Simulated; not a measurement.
**Thallium, beta-Sn type under revPBE: ground state and equation of state**

The plan for thallium in the beta-Sn type structure: relax it, solve it on a dense k-mesh, then scale the cell to 7 volumes from 88 to 112 % of the relaxed one and try a fit of the equation of state. Spin polarisation is left out. The k-meshes are 11×11×8 for the relaxation; 18×18×16 for the dense run; 12×12×11 for the volumes.

Computed with an electronic-structure code (DFT revPBE, plane waves (420 eV) with PAW, scalar-relativistic; PAW files made under PBE, frozen cores solved again for the functional, unless a step says otherwise).

## (1) The starting structure

Symmetry: I4_1/amd, No. 141, tetragonal system. Conventional cell: a = 5.997 Å, b = 5.997 Å, c = 3.274 Å, α = 90.00°, β = 90.00°, γ = 90.00°. Tl (site symmetry -4m2) has 6 Tl at 3.11 to 3.27 Å as nearest neighbours.

As a file:

```cif
data_structure
_symmetry_space_group_name_H-M 'P 1'
_symmetry_Int_Tables_number 1
_cell_length_a 4.5456
_cell_length_b 4.5456
_cell_length_c 4.5456
_cell_angle_alpha 97.454
_cell_angle_beta 97.454
_cell_angle_gamma 137.779
_cell_volume 58.88
loop_
_atom_site_label
_atom_site_type_symbol
_atom_site_fract_x
_atom_site_fract_y
_atom_site_fract_z
_atom_site_occupancy
Tl1 Tl 0.00000 0.00000 0.00000 1
Tl2 Tl 0.75000 0.25000 0.50000 1
```

## (2) Relaxing cell and atoms

Contents of input.yaml:

```yaml
crystal:
  lattice:
    - [-2.9984756505, 2.9984756505, 1.6371677052]
    - [2.9984756505, -2.9984756505, 1.6371677052]
    - [2.9984756505, 2.9984756505, -1.6371677052]
  atoms:
    - { symbol: Tl, position: [0.0, 0.0, 0.0] }
    - { symbol: Tl, position: [0.75, 0.25, 0.5] }
hamiltonian:
  xc: revpbe
  pseudopotentials:
    kind: paw
    paw:
      Tl: "pseudopotentials/Tl.paw"
basis:
  ecutwfc: 420
  fft_grid_basis: typed
kpoints:
  mp_grid: { grid: [11, 11, 8], shift: [0, 0, 0] }
magnetization:
  spin_polarized: false
scf:
  occupations: { method: fermi_dirac, width: 0.1 }
relax:
  max_steps: 60
  f_tol: 0.01
  cell: {}
```

The program printed, shortened:

```text
Warning: crystal.symmetry: narrowed to the stabiliser of the k-point mesh — unitary ops 16 → 4; excluded 12 operations that carry a point of the 11×11×8 mesh (shift [0, 0, 0]) off the mesh (the run samples exactly the mesh kpoints.mp_grid names, as under crystal.symmetry.detect: false, [...]
Warning: RAYON_NUM_THREADS=2 ignored (pool sized by the plan → 2); use --threads N
[...]
Pseudopotentials: kind: paw
Pseudopotential: Tl, paw, valence charge 13, recommended cutoff 420 eV (normal), <dir>
Functional definition: revPBE
[...]
Crystal: 2 atoms, lattice volume = 58.878 Å³
Basis set: ecut = 420 eV, 1157 PW (Γ), exchange–correlation on 64×64×64 points (8 copies of the dense FFT grid, shifted against one another)
Bands: 17, of which v1, the nominal top of the filled ones, is band 13 counted from 1 (12 counted from 0)
Symmetry: 4 space group operations
k-points: 270 of 968
[...]
SCF iter   1: F=—  HF=-22909.294547 eV  |F-HF|=—  |Δ(HF+E_count)|=         —  Δρ=1.08e-3  dr2=6.30e-4  ethr=1.77e-3  ⟨swp⟩=5.7  Hψ=22739  notcnv=0
[...]
relax step   1: F+E_penalty+E_count = -22909.29256247 eV  Δ(F+E_penalty+E_count) = +0.000e0 eV  max|allowed force component| = 3.085e-3 eV/Å  Δτ_max = 0.0000 Å  P = +5.412 GPa  Ω = 58.878 Å³  (6 SCF iters, dr2 threshold 1.00e-7 eV, accepted)
[...]
relax step   9: F+E_penalty+E_count = -22909.49730810 eV  Δ(F+E_penalty+E_count) = -1.068e-3 eV  max|allowed force component| = 7.076e-3 eV/Å  Δτ_max = 0.0002 Å  P = +0.009 GPa  Ω = 67.181 Å³  energy of the carried Pulay correction = -2.190e-3 eV  (4 SCF iters, dr2 threshold 1.41e-7 eV, accepted)
[...]
relax step  32: F+E_penalty+E_count = -22909.57591391 eV  Δ(F+E_penalty+E_count) = -1.937e-5 eV  max|allowed force component| = 8.007e-4 eV/Å  Δτ_max = 0.0018 Å  P = -0.015 GPa  Ω = 66.451 Å³  energy of the carried Pulay correction = -2.280e-5 eV  (8 SCF iters, accepted)
[...]
relax step  33: F+E_penalty+E_count = -22909.57593647 eV  Δ(F+E_penalty+E_count) = -2.256e-5 eV  max|allowed force component| = 7.877e-4 eV/Å  Δτ_max = 0.0000 Å  P = -0.016 GPa  Ω = 66.451 Å³  stress off target by 3.22e-2 GPa  SCF on the basis re-selected at this cell (its energy is not [...]
SCF converged after 4 iterations
Free energy (F): -22909.575936 eV
[...]
E sigma→0 (E₀):  -22909.553711 eV
Entropy (-TS):   -0.044452 eV (-22.226 meV/atom)
Fermi energy:    8.593806 eV
[...]
--- Forces (eV/Å), atoms counted from 1 ---
  atom   1  Tl    -0.00078769     0.00078769     0.00000000
  atom   2  Tl     0.00078769    -0.00078769     0.00000000
[...]
--- Stress (GPa, compression-positive) ---
       -0.008098      -0.001512      -0.000540
       -0.001512      -0.008098      -0.000540
       -0.000540      -0.000540      -0.032145
  P = ⅓ Tr σ = -0.0161 GPa (-0.161 kbar)
--- Relaxed structure (30 steps of the walk, 27 accepted, 3 SCFs on fresh bases) ---
  F+E_penalty+E_count = -22909.57593647 eV   max|allowed force component| = 7.877e-4 eV/Å   (the final SCF, on the basis selected at the relaxed cell)
  cell:  # Å, volume = 66.4510 Å³
    - [-4.2404848508208, 4.182642942981489, 1.7155638348031714]
    - [4.182642942981489, -4.2404848508208, 1.7155638348031714]
    - [2.3299823593592937, 2.3299823593592937, -1.8215013949466825]
  atoms:
    - { symbol: Tl, position: [-0.0017703680053307745, 0.0017703680053307745, 1.9873071681454416e-22] }
    - { symbol: Tl, position: [0.7517703680053309, 0.2482296319946692, 0.5000000000000001] }
```

Run time: 3.6 min. Hardware: 2 threads of an x86-64 CPU, shared host; peak memory 0.62 GiB.

Relaxation path:

```
step  energy change (meV/atom)  largest force (eV/Å)  pressure (GPa)  volume (Å³/atom)  accepted
   1                      0.00                0.0031            5.41            29.439       yes
   3                    -81.70                0.0005            0.36            34.611       yes
   5                    -89.70                0.0019           -0.84            36.269       yes
   7                   -101.26                0.0035           -0.17            34.128       yes
   9                   -102.37                0.0071            0.01            33.590       yes
  11                   -102.42                0.0003            0.02            33.556       yes
  13                   -102.67                0.0359            0.04            33.454       yes
  15                   -102.93                0.0037            0.10            33.539       yes
  17                   -103.05                0.0102            0.00            33.581       yes
  19                   -112.46                0.0011            0.51            33.559       yes
  21                   -127.54                0.0023            0.14            33.736       yes
  23                   -139.79                0.0056            0.11            33.144       yes
  25                   -140.39                0.0009            0.00            33.228       yes
  27                   -140.40                0.0148           -0.01            33.175        no
  29                   -141.33                0.0003            0.06            33.165       yes
  31                   -141.67                0.0012            0.01            33.174       yes
  33                   -141.69                0.0008           -0.02            33.225       yes
```

Steps that repeat a cell are solved on a basis chosen anew, so their changes of energy are no gain of the relaxation.

The cell of the run, before and after:

|  | before | after | change |
| --- | --- | --- | --- |
| a (Å) | 4.546 | 6.198 | +36.4 % |
| b (Å) | 4.546 | 6.198 | +36.4 % |
| c (Å) | 4.546 | 3.765 | -17.2 % |
| α (°) | 97.45 | 98.03 | +0.6 % |
| β (°) | 97.45 | 98.03 | +0.6 % |
| γ (°) | 137.78 | 147.85 | +7.3 % |
| volume (Å³/atom) | 29.439 | 33.225 | +12.9 % |
| shortest distance (Å) | 3.108 | 3.432 | +10.4 % |
| space group (spins left aside) | I4_1/amd | C2/c | changed |

## (3) Dense single point

Contents of input.yaml:

```yaml
crystal:
  lattice:
    - [-4.2404848508, 4.182642943, 1.7155638348]
    - [4.182642943, -4.2404848508, 1.7155638348]
    - [2.3299823594, 2.3299823594, -1.8215013949]
  atoms:
    - { symbol: Tl, position: [0.998229632, 0.001770368, 1.0] }
    - { symbol: Tl, position: [0.751770368, 0.248229632, 0.5] }
hamiltonian:
  xc: revpbe
  pseudopotentials:
    kind: paw
    paw:
      Tl: "pseudopotentials/Tl.paw"
basis:
  ecutwfc: 420
  fft_grid_basis: typed
kpoints:
  mp_grid: { grid: [18, 18, 16], shift: [0, 0, 0] }
magnetization:
  spin_polarized: false
scf:
  occupations: { method: fermi_dirac, width: 0.1 }
```

The program printed, shortened:

```text
Warning: RAYON_NUM_THREADS=2 ignored (pool sized by the plan → 2); use --threads N
[...]
[... 3 set-up lines as earlier in the session ...]
[...]
Crystal: 2 atoms, lattice volume = 66.451 Å³
Basis set: ecut = 420 eV, 1285 PW (Γ)
Bands: 17, of which v1, the nominal top of the filled ones, is band 13 counted from 1 (12 counted from 0)
[... 1 set-up line as earlier in the session ...]
Space group: C2/c (ITA 15), of the structure as read, at distance tolerance 4.1e-5 Å
k-points: 1379 of 5184
[...]
SCF iter   1: F=—  HF=-22909.578670 eV  |F-HF|=—  |Δ(HF+E_count)|=         —  Δρ=1.26e-3  dr2=1.14e-3  ethr=1.77e-3  ⟨swp⟩=5.9  Hψ=112294  notcnv=0
[...]
SCF iter   6: F=-22909.576562 eV  HF=-22909.576562 eV  |F-HF|=5.28e-10  |Δ(HF+E_count)|=   2.07e-7  Δρ=3.84e-6  dr2=2.06e-8  ethr=3.85e-10  ⟨swp⟩=2.2  Hψ=47310  notcnv=0
[...]
SCF converged after 6 iterations
Free energy (F): -22909.576562 eV
[...]
E sigma→0 (E₀):  -22909.554160 eV
Entropy (-TS):   -0.044804 eV (-22.402 meV/atom)
Fermi energy:    8.575671 eV
[...]
```

Run time: 32 s. Hardware: 2 threads of an x86-64 CPU, shared host; peak memory 1.4 GiB.

## (4) Volume × 0.88

Contents of input.yaml:

```yaml
crystal:
  lattice:
    - [-4.0635886636, 4.0081596904, 1.6439973248]
    - [4.0081596904, -4.0635886636, 1.6439973248]
    - [2.2327847486, 2.2327847486, -1.7455155907]
  atoms:
    - { symbol: Tl, position: [0.998229632, 0.001770368, 1.0] }
    - { symbol: Tl, position: [0.751770368, 0.248229632, 0.5] }
hamiltonian:
  xc: revpbe
  pseudopotentials:
    kind: paw
    paw:
      Tl: "pseudopotentials/Tl.paw"
basis:
  ecutwfc: 420
  fft_grid_basis: typed
kpoints:
  mp_grid: { grid: [12, 12, 11], shift: [0, 0, 0] }
magnetization:
  spin_polarized: false
scf:
  occupations: { method: fermi_dirac, width: 0.1 }
  lower_state_search: "off"
output:
  stress: true
```

The program printed, shortened:

```text
Warning: RAYON_NUM_THREADS=2 ignored (pool sized by the plan → 2); use --threads N
[...]
[... 3 set-up lines as earlier in the session ...]
[...]
Crystal: 2 atoms, lattice volume = 58.477 Å³
Basis set: ecut = 420 eV, 1141 PW (Γ)
Bands: 17, of which v1, the nominal top of the filled ones, is band 13 counted from 1 (12 counted from 0)
[... 1 set-up line as earlier in the session ...]
Space group: C2/c (ITA 15), of the structure as read, at distance tolerance 3.9e-5 Å
k-points: 433 of 1584
[...]
SCF iter   1: F=—  HF=-22909.499023 eV  |F-HF|=—  |Δ(HF+E_count)|=         —  Δρ=1.29e-3  dr2=8.34e-4  ethr=1.77e-3  ⟨swp⟩=5.8  Hψ=35877  notcnv=0
[...]
SCF iter   6: F=-22909.497054 eV  HF=-22909.497054 eV  |F-HF|=6.92e-9  |Δ(HF+E_count)|=   1.54e-8  Δρ=4.27e-6  dr2=3.01e-8  ethr=3.85e-10  ⟨swp⟩=3.0  Hψ=28837  notcnv=0
[...]
SCF converged after 6 iterations
Free energy (F): -22909.497054 eV
[...]
E sigma→0 (E₀):  -22909.477920 eV
Entropy (-TS):   -0.038267 eV (-19.134 meV/atom)
Fermi energy:    10.208296 eV
[...]
--- Stress (GPa, compression-positive) ---
        3.616297      -0.119619       0.161397
       -0.119619       3.616297       0.161397
        0.161397       0.161397       4.064839
  P = ⅓ Tr σ = 3.7658 GPa (37.658 kbar)
```

It took 11 s on 2 threads of an x86-64 CPU, shared host; peak memory 0.65 GiB.

(Continued in part 2 of 2.)
